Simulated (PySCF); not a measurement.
# C5H6F2O3: runs on many settings, part 2 of 2

PySCF 2.14.0. Atoms count from 0.

## 5. NMR shieldings: HF/pcSseg-1

Job settings and geometry (Å):

```
{"job": {"kind": "nmr", "xc": "HF", "basis": "pcSseg-1", "pop": false, "scf": {"conv": 1e-11}}, "charge": 0, "multiplicity": 1}
C     -3.597503     0.067217    -0.113963
C     -2.393393    -0.210551     0.345546
O     -1.270863     0.022015    -0.429143
C     -0.070466    -0.278080     0.076035
O      0.126157    -0.742023     1.165088
C      1.010083     0.082145    -0.937606
O      2.280764    -0.451777    -0.624017
C      2.900864     0.077239     0.462566
F      3.139089     1.409183     0.284857
F      4.097427    -0.507031     0.565215
H     -4.466567    -0.114891     0.488652
H     -3.741320     0.478903    -1.096940
H     -2.187223    -0.625796     1.323108
H      0.750425    -0.340112    -1.910359
H      1.052725     1.176453    -1.029328
H      2.362201    -0.033951     1.418879
```

With the program's defaults for keys left out, this is: GIAO HF/pcSseg-1 NMR shielding, non-relativistic, gas phase.

Log:

```text
final grid: 145104 points
cycle   1  E = -615.8819140818  dE =  2.453e+00  |g| = 1.208e+00  |ddm| = 3.480e+00
cycle   2  E = -616.0889529271  dE = -2.070e-01  |g| = 8.006e-01  |ddm| = 1.098e+00
cycle   3  E = -616.1958806526  dE = -1.069e-01  |g| = 1.159e-01  |ddm| = 4.813e-01
cycle   4  E = -616.1993188678  dE = -3.438e-03  |g| = 5.269e-02  |ddm| = 1.080e-01
cycle   5  E = -616.1999885630  dE = -6.697e-04  |g| = 1.236e-02  |ddm| = 5.006e-02
cycle   6  E = -616.2000542323  dE = -6.567e-05  |g| = 5.289e-03  |ddm| = 1.531e-02
cycle   7  E = -616.2000716155  dE = -1.738e-05  |g| = 1.765e-03  |ddm| = 1.016e-02
cycle   8  E = -616.2000735812  dE = -1.966e-06  |g| = 7.008e-04  |ddm| = 3.270e-03
cycle   9  E = -616.2000738480  dE = -2.668e-07  |g| = 2.290e-04  |ddm| = 1.178e-03
cycle  10  E = -616.2000738745  dE = -2.653e-08  |g| = 5.351e-05  |ddm| = 3.770e-04
cycle  11  E = -616.2000738763  dE = -1.799e-09  |g| = 1.660e-05  |ddm| = 1.004e-04
cycle  12  E = -616.2000738765  dE = -1.401e-10  |g| = 6.467e-06  |ddm| = 2.915e-05
cycle  13  E = -616.2000738765  dE = -1.592e-11  |g| = 1.887e-06  |ddm| = 9.334e-06
cycle  14  E = -616.2000738765  dE = -2.501e-12  |g| = 8.650e-07  |ddm| = 3.743e-06
converged SCF energy = -616.2000738765

GIAO shielding tensors (ppm)
atom      isotropic    diamagn.    paramagn.     s11        s22        s33       span
  0 C       87.642     253.967    -166.325    -28.662    117.220    174.366    203.028
  1 C       45.249     251.928    -206.678    -85.825     90.348    131.225    217.049
  2 O      137.133     404.099    -266.966    -28.912    187.183    253.128    282.039
  3 C       15.948     252.880    -236.933   -101.636     63.515     85.965    187.600
  4 O      -88.775     403.132    -491.907   -397.194   -214.345    345.214    742.408
  5 C      132.875     245.436    -112.561    109.014    117.605    172.006     62.992
  6 O      264.852     395.359    -130.508    219.940    262.300    312.315     92.375
  7 C       85.085     240.313    -155.229     75.229     88.594     91.431     16.201
  8 F      320.686     473.179    -152.493    255.041    306.946    400.071    145.030
  9 F      315.156     466.143    -150.987    227.147    336.290    382.031    154.884
 10 H       27.051      27.526      -0.474     25.039     25.408     30.708      5.669
 11 H       26.802      30.978      -4.175     24.078     24.659     31.670      7.593
 12 H       24.193      30.343      -6.149     20.294     22.819     29.467      9.173
 13 H       27.596      29.700      -2.104     22.142     27.751     32.895     10.753
 14 H       27.601      30.722      -3.121     22.638     28.384     31.781      9.142
 15 H       25.142      28.113      -2.970     20.366     25.409     29.652      9.286
```

Run time: 13 s. Hardware: 1 thread of Arm Neoverse V2, shared host; peak memory 1 GiB.

Shifts follow as δ = σ(reference) − σ, with reference shieldings (ppm) from runs at the same level and on the same kind of geometry: ¹H TMS 32.15, ¹³C TMS 193.4, ¹⁹F CFCl3 241.4, ¹⁷O H2O 334.7. The references are single molecules in the gas phase, so shifts against H2O, NH3, PH3, H3PO4 or CFCl3 are not on the usual liquid scales and can be off by tens of ppm. Atoms listed in one row are averaged.

```
   atoms                                                  environment  σ (ppm)  δ (ppm)
      C3                                        ester carbonyl carbon     15.9    177.4
      C1                                 alkene carbon bearing oxygen     45.2    148.1
      C7                                   sp3 CH bonded to 2 F and O     85.1    108.3
      C0                β carbon of an enol-ether or enamine type C=C     87.6    105.7
      C5                         sp3 CH2 bonded to O, α to a carbonyl    132.9     60.5
     H12                  hydrogen on an alkene carbon bearing oxygen    24.19     7.96
     H15                    hydrogen on an sp3 CH bonded to 2 F and O    25.14     7.01
     H11  hydrogen on a β carbon of an enol-ether or enamine type C=C    26.80     5.35
     H10  hydrogen on a β carbon of an enol-ether or enamine type C=C    27.05     5.10
H13, H14          hydrogen on an sp3 CH2 bonded to O, α to a carbonyl    27.60     4.55
      O4                                        ester carbonyl oxygen    -88.8    423.5
      O2                                          ester alkoxy oxygen    137.1    197.5
      O6                                                 ether oxygen    264.9     69.8
  F8, F9                                      fluorine of a CF2 group    317.9    -76.5
```

## 6. NMR shieldings: HCTH407/6-31G*

The job, as its differences from that of step 5:

```diff
@@ -1,2 +1,2 @@
-{"job": {"kind": "nmr", "xc": "HF", "basis": "pcSseg-1", "pop": false, "scf": {"conv": 1e-11}}, "charge": 0, "multiplicity": 1}
+{"job": {"kind": "nmr", "xc": "HCTH407", "basis": "6-31G*", "pop": false, "scf": {"conv": 1e-08}}, "charge": 0, "multiplicity": 1}
 C     -3.597503     0.067217    -0.113963
```

With the program's defaults for keys left out, this is: GIAO HCTH407/6-31G* NMR shielding, non-relativistic, gas phase.

Log:

```text
final grid: 145104 points
cycle   1  E = -618.9798329417  dE =  1.678e+00  |g| = 1.362e+00  |ddm| = 4.058e+00
cycle   2  E = -617.7187993387  dE =  1.261e+00  |g| = 2.854e+00  |ddm| = 3.224e+00
cycle   3  E = -619.2272733516  dE = -1.508e+00  |g| = 6.661e-01  |ddm| = 2.626e+00
cycle   4  E = -619.3158121477  dE = -8.854e-02  |g| = 1.783e-01  |ddm| = 6.441e-01
cycle   5  E = -619.3210132258  dE = -5.201e-03  |g| = 6.694e-02  |ddm| = 1.702e-01
cycle   6  E = -619.3219357477  dE = -9.225e-04  |g| = 2.056e-02  |ddm| = 6.390e-02
cycle   7  E = -619.3220128590  dE = -7.711e-05  |g| = 7.695e-03  |ddm| = 2.130e-02
cycle   8  E = -619.3220260514  dE = -1.319e-05  |g| = 2.913e-03  |ddm| = 9.170e-03
cycle   9  E = -619.3220281373  dE = -2.086e-06  |g| = 6.799e-04  |ddm| = 2.771e-03
cycle  10  E = -619.3220282356  dE = -9.827e-08  |g| = 1.996e-04  |ddm| = 6.431e-04
cycle  11  E = -619.3220282412  dE = -5.629e-09  |g| = 1.147e-04  |ddm| = 2.372e-04
cycle  12  E = -619.3220282440  dE = -2.775e-09  |g| = 1.110e-05  |ddm| = 9.104e-05
converged SCF energy = -619.3220282440

GIAO shielding tensors (ppm)
atom      isotropic    diamagn.    paramagn.     s11        s22        s33       span
  0 C      102.350     259.250    -156.900     18.343    114.059    174.649    156.306
  1 C       61.355     249.975    -188.620    -31.626     84.017    131.675    163.302
  2 O      106.122     399.489    -293.367    -39.530    123.231    234.664    274.193
  3 C       40.099     251.116    -211.017    -48.614     80.611     88.301    136.914
  4 O      -35.750     399.944    -435.694   -286.259   -146.337    325.345    611.604
  5 C      129.107     252.450    -123.343    100.580    114.287    172.454     71.874
  6 O      239.673     391.959    -152.286    205.183    234.185    279.651     74.467
  7 C       74.053     248.227    -174.174     53.517     82.317     86.325     32.808
  8 F      290.500     472.193    -181.693    233.735    266.531    371.233    137.497
  9 F      287.247     463.405    -176.157    212.918    303.066    345.758    132.841
 10 H       27.819      28.497      -0.679     26.416     26.736     30.304      3.888
 11 H       27.710      32.283      -4.573     25.293     26.319     31.518      6.225
 12 H       24.699      29.783      -5.085     21.256     23.645     29.196      7.940
 13 H       28.009      30.586      -2.577     23.209     28.444     32.373      9.164
 14 H       27.715      31.282      -3.568     23.290     28.027     31.827      8.537
 15 H       24.875      29.576      -4.701     20.447     25.371     28.809      8.362
```

Wall time 22 s (1 thread of Arm Neoverse V2, shared host); peak memory 0.83 GiB.

Key values: δ C3 151.5, C1 130.2, C7 117.5, C0 89.2, H12 7.72, H15 7.54 ppm.

## 7. Run by run: NMR shifts

Shifts (ppm) of some atoms, chosen among heavy atoms and hydrogens apart, means over like atoms, with basis size and wall time:

```
           run     C3     C1   H15   H11     O4     O2      F8  functions  time
   HF/pcSseg-1  177.4  148.1  7.01  5.35  423.5  197.5   -76.5        200  13 s
HCTH407/6-31G*  151.5  130.2  7.54  4.71  356.2  214.3  -122.3        152  22 s
```

## 8. Results

This closing draws on all 2 parts.

```
                                                               quantity                                            value
                                        lowest singlet (PBE0/6-31++G**)                      5.77 eV (215 nm), f = 0.002
                               brightest single state of those computed                      state 2, 6.36 eV, f = 0.372
                       largest coupling of the table (wB97X-D/pcSseg-0)                          ²J(F,F) F8–F9, 419.7 Hz
                                   ¹³C shifts against TMS (HF/pcSseg-1)             177.4, 148.1, 108.3, 105.7, 60.5 ppm
   ¹H shifts against TMS (HF/pcSseg-1, means over atoms taken as alike)                 7.96, 7.01, 5.35, 5.10, 4.55 ppm
                                   ¹⁷O shifts against H2O (HF/pcSseg-1)                           423.5, 197.5, 69.8 ppm
¹⁹F shifts against CFCl3 (HF/pcSseg-1, means over atoms taken as alike)                                        -76.5 ppm
                                               range of the shift of O4                               356.2 to 423.5 ppm
                                          property runs in this session  5, of which 1 failed and 0 gave unsound results
```

**Reading.** Single values in the summary come from the first run of each kind that ended normally (PBE0/6-31++G**; wB97X-D/pcSseg-0; HF/pcSseg-1), which need not be the best level. The lowest singlet, at 5.77 eV, is HOMO−1→LUMO 0.83 and is weak; of the 6 states computed, the strongest absorption comes from state 2 at 6.36 eV. In the run at wB97X-D/pcSseg-0, the largest coupling of the table is F8–F9, 419.7 Hz, of which the Fermi-contact term gives 275.6 Hz. Couplings across rotatable bonds belong to this one conformer; where others are populated, the observed values are averages. Density functionals describe couplings to fluorine poorly, F–F couplings above all, so those rows are rough. The most deshielded hydrogen is H12 (hydrogen on an alkene carbon bearing oxygen), at 7.96 ppm: olefinic region. At HF/pcSseg-1: The largest span, 742 ppm, is at O4, where the paramagnetic term is -492 ppm. In ppm, O4 moves most: its shift spreads over 67.3 ppm, from 356.2 (HCTH407/6-31G*) to 423.5 (HF/pcSseg-1). Couplings from bases without tight functions are rough.
